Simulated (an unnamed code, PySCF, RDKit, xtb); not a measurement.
# B2N2H4F4: which of the isomers drawn lies lowest?, part 2 of 2

Which of a sample of isomers of B2N2H4F4 is the most stable in the gas at 298.15 K, and what are its properties? The sample is small against all isomers, and the most stable one of this formula need not be in it. One structure proposed beforehand is put among the starts (marked given), to see whether the search confirms or beats it.

xtb, the unnamed code and PySCF; isolated molecules. The steps go on from the part before.

## 11. c462ar at MP2/def2-TZVPP

The input, input.yaml:

```yaml
crystal:
  periodic: [false, false, false]
  atoms:
    - {symbol: B, position_ang: [0.748815, -0.586496, 0.581415]}
    - {symbol: B, position_ang: [-0.734597, 0.576400, -0.578461]}
    - {symbol: F, position_ang: [0.728849, -0.634986, 1.942344]}
    - {symbol: F, position_ang: [1.737276, -1.296846, -0.029458]}
    - {symbol: F, position_ang: [-1.726862, 1.290095, 0.022327]}
    - {symbol: F, position_ang: [-0.705579, 0.618137, -1.939420]}
    - {symbol: "N", position_ang: [0.694881, 0.918325, 0.047623]}
    - {symbol: N, position_ang: [-0.683901, -0.926295, -0.038394]}
    - {symbol: H, position_ang: [0.677146, 1.626187, 0.779898]}
    - {symbol: H, position_ang: [1.412406, 1.150665, -0.637027]}
    - {symbol: H, position_ang: [-1.399630, -1.152434, 0.650226]}
    - {symbol: H, position_ang: [-0.671802, -1.637851, -0.767172]}
basis:
  gaussian:
    orbitals: def2-TZVPP
correlation:
  method: mp2
  frozen_orbitals: {H: 0, "N": 1, F: 1, B: 1}
```

The run is started by

```console
$ dft run input.yaml --threads 2 --pin off --max-ram 6090MiB --events-out events.jsonl --progress --plain --runs-dir runs
```

Standard output, shortened:

```text
Warning: RAYON_NUM_THREADS=2 ignored (pool sized by the plan → 2); use --threads N
Functional definition: HF
  name "HF"
[...]
1918 factors; integrals over basis functions are off by at most 1.8e-3 eV
[...]
mean field -15210.52047712 eV, -558.9763174733 hartree, gradient 3.6e-6 eV, S^2 0.000000; 0 other end points of the search recorded, 0 dependent functions left out
8 core orbitals not correlated: weight in the atoms' cores, before any rotation towards them, 1.000 or more for the frozen orbitals, at most 0.000 for the correlated occupied ones
reference -15210.52047712 eV, -558.9763174733 hartree; 24, 24 occupied and 272, 272 virtual orbitals, 1918 factors
second order -44.34325600 eV of doubles, -0.00000000 eV of singles
Total energy: -15254.86373313 eV, -560.6059020744 hartree
```

It took 14 s on 2 threads of Arm Neoverse V1, shared host; peak memory 1 GiB.

## 12. c934b at CCSD(T)/def2-SVP

The input, input.yaml:

```yaml
crystal:
  periodic: [false, false, false]
  atoms:
    - {symbol: B, position_ang: [-0.410406, -0.755767, 0.086928]}
    - {symbol: B, position_ang: [1.740046, 0.501224, -0.635368]}
    - {symbol: F, position_ang: [-1.664503, -0.949164, -0.448745]}
    - {symbol: F, position_ang: [0.063225, -1.866260, 0.754008]}
    - {symbol: F, position_ang: [2.612273, 0.867619, -1.568842]}
    - {symbol: F, position_ang: [2.065196, 0.838193, 0.634300]}
    - {symbol: N, position_ang: [-0.623197, 0.344093, 1.302075]}
    - {symbol: N, position_ang: [0.539519, -0.139378, -0.899683]}
    - {symbol: H, position_ang: [-1.148640, 1.154202, 0.973546]}
    - {symbol: H, position_ang: [-1.127989, -0.092307, 2.074459]}
    - {symbol: H, position_ang: [0.295729, 0.656392, 1.629287]}
    - {symbol: H, position_ang: [0.332876, -0.350858, -1.869430]}
basis:
  gaussian: {orbitals: def2-SVP}
correlation: {method: ccsd_t, frozen_orbitals: {H: 0, "N": 1, F: 1, B: 1}}
```

The run is started by

```console
$ dft run input.yaml --threads 2 --pin off --max-ram 6090MiB --events-out events.jsonl --progress --plain --runs-dir runs
```

Standard output, shortened:

```text
Warning: RAYON_NUM_THREADS=2 ignored (pool sized by the plan → 2); use --threads N
[... 2 set-up lines as earlier in the session ...]
[...]
1284 factors; integrals over basis functions are off by at most 1.3e-3 eV
[...]
mean field -15191.81407578 eV, -558.2888699034 hartree, gradient 1.1e-6 eV, S^2 0.000000; 0 other end points of the search recorded, 0 dependent functions left out
8 core orbitals not correlated: weight in the atoms' cores, before any rotation towards them, 1.000 or more for the frozen orbitals, at most 0.000 for the correlated occupied ones
reference -15191.81407578 eV, -558.2888699034 hartree; 24, 24 occupied and 100, 100 virtual orbitals, 1284 factors
second order -33.92210442 eV of doubles, -0.00000000 eV of singles
cycle   1  -34.03208796 eV  change   -1.1e-1 eV  update   1.2e-1
[...]
cycle   9  -34.82386946 eV  change    7.5e-6 eV  update   1.9e-5
perturbative correction -0.69579146 eV, -0.0255698644 hartree
Total energy: -15227.33373669 eV, -559.5941933658 hartree
```

Wall time 63 s (2 threads of Arm Neoverse V1, shared host); peak memory 1.1 GiB.

## 13. The ranking

Energies in kcal/mol from c462ar; G adds the thermal terms to the CCSD(T)/def2-SVP + MP2/def2-TZVPP - MP2/def2-SVP energy. The columns left of the relaxed level are at the tight-binding geometries, except for labels with r, relaxed at the screening level.

```
 label                            SMILES     spin  r2SCAN-D4/def2-SVP  PBE0-D4/def2-SVP  HF/def2-SVP  MP2/def2-SVP  CCSD(T)/def2-SVP + MP2/def2-TZVPP - MP2/def2-SVP    G  share at equilibrium     T1
c462ar  F[B-]1(F)[NH2+][B-](F)(F)[NH2+]1  singlet                 0.0               0.0          0.0           0.0                                               0.0  0.0               100.0 %  0.011
 c934b    [NH3+][B-](F)(F)[NH+]=[B-](F)F  singlet                10.3              10.8          4.8           9.2                                               7.2  4.8               < 0.1 %  0.012
 c466a   [NH2+]=[B-](F)[NH2+][B-](F)(F)F  singlet                12.0              12.7          6.2          10.9                                               9.1  6.7               < 0.1 %  0.012
```

Lowest found: c462ar, `F[B-]1(F)[NH2+][B-](F)(F)[NH2+]1`, a singlet. Bond lengths: B1–F3 1.362 Å, B1–F4 1.362 Å, B2–F5 1.362 Å, B2–F6 1.362 Å, B1–N7 1.598 Å, B2–N7 1.598 Å, B1–N8 1.598 Å, B2–N8 1.598 Å, N7–H9 1.019 Å, N7–H10 1.019 Å, N8–H11 1.019 Å, N8–H12 1.019 Å. Some angles: F3–B1–F4 116.1°, F3–B1–N7 111.5°, F3–B1–N8 111.5°, F4–B1–N7 111.5°, F4–B1–N8 111.5°, N7–B1–N8 92.3°, F5–B2–F6 116.1°, F5–B2–N7 111.5°, F5–B2–N8 111.5°, F6–B2–N7 111.5°.

```xyz
12

B     0.7488   -0.5865    0.5814
B    -0.7346    0.5764   -0.5785
F     0.7288   -0.6350    1.9423
F     1.7373   -1.2968   -0.0295
F    -1.7269    1.2901    0.0223
F    -0.7056    0.6181   -1.9394
N     0.6949    0.9183    0.0476
N    -0.6839   -0.9263   -0.0384
H     0.6771    1.6262    0.7799
H     1.4124    1.1507   -0.6370
H    -1.3996   -1.1524    0.6502
H    -0.6718   -1.6379   -0.7672
```

## 14. Density, orbitals and dipole (PBE0/def2-SVPD)

The input, input.yaml:

```yaml
basis:
  gaussian: {orbitals: def2-SVPD}
crystal:
  periodic: [false, false, false]
  atoms:
    - {symbol: B, position_ang: [0.748815, -0.586496, 0.581415]}
    - {symbol: B, position_ang: [-0.734597, 0.576400, -0.578461]}
    - {symbol: F, position_ang: [0.728849, -0.634986, 1.942344]}
    - {symbol: F, position_ang: [1.737276, -1.296846, -0.029458]}
    - {symbol: F, position_ang: [-1.726862, 1.290095, 0.022327]}
    - {symbol: F, position_ang: [-0.705579, 0.618137, -1.939420]}
    - {symbol: N, position_ang: [0.694881, 0.918325, 0.047623]}
    - {symbol: "N", position_ang: [-0.683901, -0.926295, -0.038394]}
    - {symbol: H, position_ang: [0.677146, 1.626187, 0.779898]}
    - {symbol: H, position_ang: [1.412406, 1.150665, -0.637027]}
    - {symbol: H, position_ang: [-1.399630, -1.152434, 0.650226]}
    - {symbol: H, position_ang: [-0.671802, -1.637851, -0.767172]}
hamiltonian: {xc: pbe0}
output: {forces: true, orbitals: {seedname: orbitals}}
```

The run is started by

```console
$ dft run input.yaml --threads 2 --pin off --max-ram 6090MiB --events-out events.jsonl --progress --plain --runs-dir runs
```

Standard output, shortened:

```text
Warning: RAYON_NUM_THREADS=2 ignored (pool sized by the plan → 2); use --threads N
[... 2 set-up lines as earlier in the session ...]
[...]
1664 factors; their error is unknown
[...]
mean field -15249.33808467 eV, -560.4028382391 hartree, gradient 2.0e-5 eV, S^2 0.000000; 0 other end points of the search recorded, 0 dependent functions left out
[...]
reference -15249.33812326 eV, -560.4028396573 hartree; 32, 32 occupied and 172, 172 virtual orbitals, 1664 factors
[...]
Atom 7 at    -0.683901    -0.926295    -0.038394 Å, force    -0.048608    -0.064940    -0.002663 eV/Å
Atom 8 at     0.677146     1.626187     0.779898 Å, force    -0.001420    -0.061987    -0.060111 eV/Å
Atom 9 at     1.412406     1.150665    -0.637027 Å, force    -0.061937    -0.023721     0.055313 eV/Å
Atom 10 at    -1.399630    -1.152434     0.650226 Å, force     0.061650     0.022759    -0.056043 eV/Å
Atom 11 at    -0.671802    -1.637851    -0.767172 Å, force     0.002421     0.062581     0.059437 eV/Å
Dipole moment:    -0.002759     0.001792     0.005326 e Å
```

Run time: 11 s. Hardware: 2 threads of Arm Neoverse V1, shared host; peak memory 0.64 GiB.

## 15. Electronic excitations (TD-PBE0/def2-SVPD)

An in-house driver calls PySCF's response routines at TD-PBE0/def2-SVPD; it has no typed input.

Standard output:

```text
coarse grid: 11120 points
cycle   1  E = -560.2193896541  dE =  9.597e-01  |g| = 8.749e-01  |ddm| = 5.135e+00
cycle   2  E = -560.1197124480  dE =  9.968e-02  |g| = 1.223e+00  |ddm| = 2.111e+00
cycle   3  E = -560.3514969703  dE = -2.318e-01  |g| = 8.352e-02  |ddm| = 9.915e-01
cycle   4  E = -560.3526056217  dE = -1.109e-03  |g| = 3.605e-02  |ddm| = 9.973e-02
cycle   5  E = -560.3528748203  dE = -2.692e-04  |g| = 4.059e-03  |ddm| = 3.730e-02
cycle   6  E = -560.3528780461  dE = -3.226e-06  |g| = 9.352e-04  |ddm| = 8.772e-03
final grid: 112304 points
cycle   7  E = -560.4028456678  dE = -7.035e-05  |g| = 7.045e-03  |ddm| = 1.557e-01
cycle   8  E = -560.4028415506  dE =  4.117e-06  |g| = 8.399e-03  |ddm| = 1.329e-02
cycle   9  E = -560.4028557887  dE = -1.424e-05  |g| = 5.486e-04  |ddm| = 7.192e-03
cycle  10  E = -560.4028558253  dE = -3.663e-08  |g| = 3.059e-04  |ddm| = 7.750e-04
cycle  11  E = -560.4028558401  dE = -1.477e-08  |g| = 4.615e-05  |ddm| = 3.106e-04
cycle  12  E = -560.4028558405  dE = -4.053e-10  |g| = 6.240e-06  |ddm| = 9.546e-05
converged SCF energy = -560.4028558405

Static polarisability (au): isotropic 43.960, principal 42.453 43.791 45.636

Singlet excitations
state   eV       nm        f      main configurations
  1   8.6566    143.2   0.00000   H->L 0.98
  2   9.3457    132.7   0.08359   H-1->L 0.79, H->L+1 0.20
  3   9.7016    127.8   0.00026   H->L+1 0.79, H-1->L 0.20
  4   9.8682    125.6   0.00157   H->L+3 0.92
  5   9.8684    125.6   0.17641   H-2->L 0.90, H->L+2 0.08
  6  10.1395    122.3   0.00775   H-3->L 0.97
  7  10.1619    122.0   0.00000   H-4->L 0.96
  8  10.1725    121.9   0.00619   H->L+2 0.90, H-2->L 0.08

Triplet excitations (Tamm-Dancoff, eV): 8.4947 9.0534 9.6335
```

The roots found:

| excited state | energy (eV) | strength |
| --- | --- | --- |
| 1 | 8.657 | 0.0000 |
| 2 | 9.346 | 0.0836 |
| 3 | 9.702 | 0.0003 |
| 4 | 9.868 | 0.0016 |
| 5 | 9.868 | 0.1764 |
| 6 | 10.139 | 0.0077 |
| 7 | 10.162 | 0.0000 |
| 8 | 10.172 | 0.0062 |

## 16. NMR shieldings (GIAO PBE0/pcSseg-1)

An in-house driver calls PySCF's response routines at GIAO PBE0/pcSseg-1; it has no typed input.

Standard output:

```text
coarse grid: 11120 points
cycle   1  E = -560.5562131385  dE =  1.012e+00  |g| = 9.402e-01  |ddm| = 2.961e+00
cycle   2  E = -560.4607713305  dE =  9.544e-02  |g| = 1.301e+00  |ddm| = 1.313e+00
cycle   3  E = -560.6959918479  dE = -2.352e-01  |g| = 8.371e-02  |ddm| = 7.225e-01
cycle   4  E = -560.6970644080  dE = -1.073e-03  |g| = 3.899e-02  |ddm| = 6.930e-02
cycle   5  E = -560.6973582058  dE = -2.938e-04  |g| = 4.889e-03  |ddm| = 2.293e-02
cycle   6  E = -560.6973629130  dE = -4.707e-06  |g| = 1.213e-03  |ddm| = 4.112e-03
final grid: 112304 points
cycle   7  E = -560.7458305738  dE = -8.136e-05  |g| = 7.617e-03  |ddm| = 2.125e-02
cycle   8  E = -560.7458269865  dE =  3.587e-06  |g| = 8.803e-03  |ddm| = 9.121e-03
cycle   9  E = -560.7458410875  dE = -1.410e-05  |g| = 5.191e-04  |ddm| = 4.855e-03
cycle  10  E = -560.7458411179  dE = -3.042e-08  |g| = 3.200e-04  |ddm| = 4.596e-04
cycle  11  E = -560.7458411326  dE = -1.472e-08  |g| = 6.538e-05  |ddm| = 1.943e-04
cycle  12  E = -560.7458411334  dE = -7.831e-10  |g| = 4.427e-06  |ddm| = 4.129e-05
converged SCF energy = -560.7458411334

GIAO shielding tensors (ppm)
atom      isotropic    diamagn.    paramagn.     s11        s22        s33       span
  0 B      104.690     188.916     -84.226     90.295    101.437    122.339     32.044
  1 B      104.690     188.896     -84.206     90.295    101.437    122.339     32.044
  2 F      332.570     468.414    -135.844    319.317    320.694    357.700     38.382
  3 F      332.802     468.429    -135.627    319.640    321.044    357.722     38.082
  4 F      332.565     468.455    -135.890    319.310    320.689    357.697     38.387
  5 F      332.807     468.467    -135.660    319.648    321.050    357.724     38.077
  6 N      200.221     326.317    -126.097    197.378    200.250    203.033      5.655
  7 N      200.222     326.318    -126.096    197.380    200.252    203.034      5.654
  8 H       29.365      31.333      -1.969     24.924     25.265     37.905     12.981
  9 H       29.357      31.316      -1.959     24.903     25.268     37.899     12.995
 10 H       29.364      31.334      -1.969     24.923     25.264     37.906     12.982
 11 H       29.357      31.318      -1.961     24.904     25.269     37.898     12.994
```

Isotropic shieldings (absolute, not shifts):

```csv
atoms,shielding (ppm)
B1,104.7
B2,104.7
F3,332.6
F4,332.8
F5,332.6
F6,332.8
N7,200.2
N8,200.2
H9,29.36
H10,29.36
H11,29.36
H12,29.36
```

## 17. The cation at the same geometry (PBE0/def2-SVPD)

Edit input.yaml of step 14 so:

```diff
@@ -1,3 +1 @@
-basis:
-  gaussian: {orbitals: def2-SVPD}
 crystal:
@@ -12,3 +10,3 @@
     - {symbol: N, position_ang: [0.694881, 0.918325, 0.047623]}
-    - {symbol: "N", position_ang: [-0.683901, -0.926295, -0.038394]}
+    - {symbol: N, position_ang: [-0.683901, -0.926295, -0.038394]}
     - {symbol: H, position_ang: [0.677146, 1.626187, 0.779898]}
@@ -17,3 +15,10 @@
     - {symbol: H, position_ang: [-0.671802, -1.637851, -0.767172]}
-hamiltonian: {xc: pbe0}
-output: {forces: true, orbitals: {seedname: orbitals}}
+basis:
+  gaussian:
+    orbitals: def2-SVPD
+magnetization:
+  spin_polarized: true
+  initial_magnetization: 1
+total_charge: 1
+hamiltonian:
+  xc: pbe0
```

The run is started by

```console
$ dft run input.yaml --threads 2 --pin off --max-ram 6090MiB --events-out events.jsonl --progress --plain --runs-dir runs
```

Standard output, shortened:

```text
Warning: RAYON_NUM_THREADS=2 ignored (pool sized by the plan → 2); use --threads N
[... 2 set-up lines as earlier in the session ...]
[...]
1664 factors; their error is unknown
[...]
mean field -15237.29769591 eV, -559.9603621135 hartree, gradient 2.4e-5 eV, S^2 0.755333; 4 other end points of the search recorded, 0 dependent functions left out
reference -15237.29773870 eV, -559.9603636859 hartree; 32, 31 occupied and 172, 173 virtual orbitals, 1664 factors
Total energy: -15237.29773870 eV, -559.9603636859 hartree
```

Run time: 20 s. Hardware: 2 threads of Arm Neoverse V1, shared host; peak memory 0.82 GiB.

Difference from the parent: 12.04 eV.

## 18. The anion at the same geometry (PBE0/def2-SVPD)

Edit input.yaml of step 17 so:

```diff
@@ -10,3 +10,3 @@
     - {symbol: N, position_ang: [0.694881, 0.918325, 0.047623]}
-    - {symbol: N, position_ang: [-0.683901, -0.926295, -0.038394]}
+    - {symbol: "N", position_ang: [-0.683901, -0.926295, -0.038394]}
     - {symbol: H, position_ang: [0.677146, 1.626187, 0.779898]}
@@ -18,2 +18,3 @@
     orbitals: def2-SVPD
+total_charge: -1
 magnetization:
@@ -21,4 +22,5 @@
   initial_magnetization: 1
-total_charge: 1
 hamiltonian:
   xc: pbe0
+scf:
+  lower_state_search: "off"
```

The run is started by

```console
$ dft run input.yaml --threads 2 --pin off --max-ram 6090MiB --events-out events.jsonl --progress --plain --runs-dir runs
```

Standard output, shortened:

```text
Warning: RAYON_NUM_THREADS=2 ignored (pool sized by the plan → 2); use --threads N
[... 2 set-up lines as earlier in the session ...]
[...]
1664 factors; their error is unknown
[...]
mean field -15248.22868907 eV, -560.3620687028 hartree, gradient 8.8e-6 eV, S^2 0.750290; 0 other end points of the search recorded, 0 dependent functions left out
reference -15248.22872673 eV, -560.3620700866 hartree; 33, 32 occupied and 171, 172 virtual orbitals, 1664 factors
Total energy: -15248.22872673 eV, -560.3620700866 hartree
Checks for a lower state left out: stability, starts, cluster_reference, orbital_swaps, neighbouring_geometries, increment
```

Run time: 9.9 s. Hardware: 2 threads of Arm Neoverse V1, shared host; peak memory 0.73 GiB.

Parent less the species with the added electron: -1.11 eV. The extra electron isn't bound at this geometry, so the number measures the basis, not the molecule.

## 19. The triplet at the same geometry (PBE0/def2-SVPD)

Edit input.yaml of step 18 so:

```diff
@@ -10,3 +10,3 @@
     - {symbol: N, position_ang: [0.694881, 0.918325, 0.047623]}
-    - {symbol: "N", position_ang: [-0.683901, -0.926295, -0.038394]}
+    - {symbol: N, position_ang: [-0.683901, -0.926295, -0.038394]}
     - {symbol: H, position_ang: [0.677146, 1.626187, 0.779898]}
@@ -16,11 +16,4 @@
 basis:
-  gaussian:
-    orbitals: def2-SVPD
-total_charge: -1
-magnetization:
-  spin_polarized: true
-  initial_magnetization: 1
-hamiltonian:
-  xc: pbe0
-scf:
-  lower_state_search: "off"
+  gaussian: {orbitals: def2-SVPD}
+magnetization: {spin_polarized: true, initial_magnetization: 2}
+hamiltonian: {xc: pbe0}
```

The run is started by

```console
$ dft run input.yaml --threads 2 --pin off --max-ram 6090MiB --events-out events.jsonl --progress --plain --runs-dir runs
```

Standard output, shortened:

```text
Warning: RAYON_NUM_THREADS=2 ignored (pool sized by the plan → 2); use --threads N
[... 2 set-up lines as earlier in the session ...]
[...]
1664 factors; their error is unknown
[...]
mean field -15240.68751224 eV, -560.0849355659 hartree, gradient 7.9e-6 eV, S^2 2.005422; 6 other end points of the search recorded, 0 dependent functions left out
reference -15240.68755665 eV, -560.0849371980 hartree; 33, 31 occupied and 171, 173 virtual orbitals, 1664 factors
Total energy: -15240.68755665 eV, -560.0849371980 hartree
```

It took 47 s on 2 threads of Arm Neoverse V1, shared host; peak memory 1.2 GiB.

It lies 8.65 eV above the singlet.

## 20. Outcome

The summary covers parts 1 to 2.

| quantity | value |
| --- | --- |
| lowest structure found | F[B-]1(F)[NH2+][B-](F)(F)[NH2+]1, singlet |
| next finalist | [NH3+][B-](F)(F)[NH+]=[B-](F)F, singlet, 4.8 kcal/mol higher in G |
| share at equilibrium, among the finalists | 100.0 % |
| funnel | 38 starts, 34 minima at GFN2-xTB, 8 screening runs, 1 rescued, 4 relaxed, 3 ranked |
| dipole moment (PBE0/def2-SVPD) | 0.03 D |
| HOMO energy (PBE0/def2-SVPD) | -9.89 eV |
| LUMO energy (PBE0/def2-SVPD) | -0.02 eV |
| HOMO–LUMO gap (PBE0/def2-SVPD) | 9.87 eV |
| lowest excitation (TD-PBE0/def2-SVPD) | 8.66 eV (f = 0.000) |
| lowest triplet excitation, same level, Tamm-Dancoff | 8.49 eV |
| vertical ionisation energy | 12.04 eV |
| vertical electron affinity | -1.11 eV (unbound: the value depends on the basis) |
| vertical triplet less singlet | +8.65 eV |

In words: `F[B-]1(F)[NH2+][B-](F)(F)[NH2+]1` comes out lowest. The margin of 4.8 kcal/mol over the next finalist is beyond the usual error of the last level; it says nothing of structures that weren't ranked. r2SCAN-D4/def2-SVP, PBE0-D4/def2-SVP, HF/def2-SVP and MP2/def2-SVP already put its bonding pattern lowest among the structures in one piece. The structure proposed beforehand is the winner. Lowest found is not proven lowest: the search is finite, and each finalist counts with one conformer.
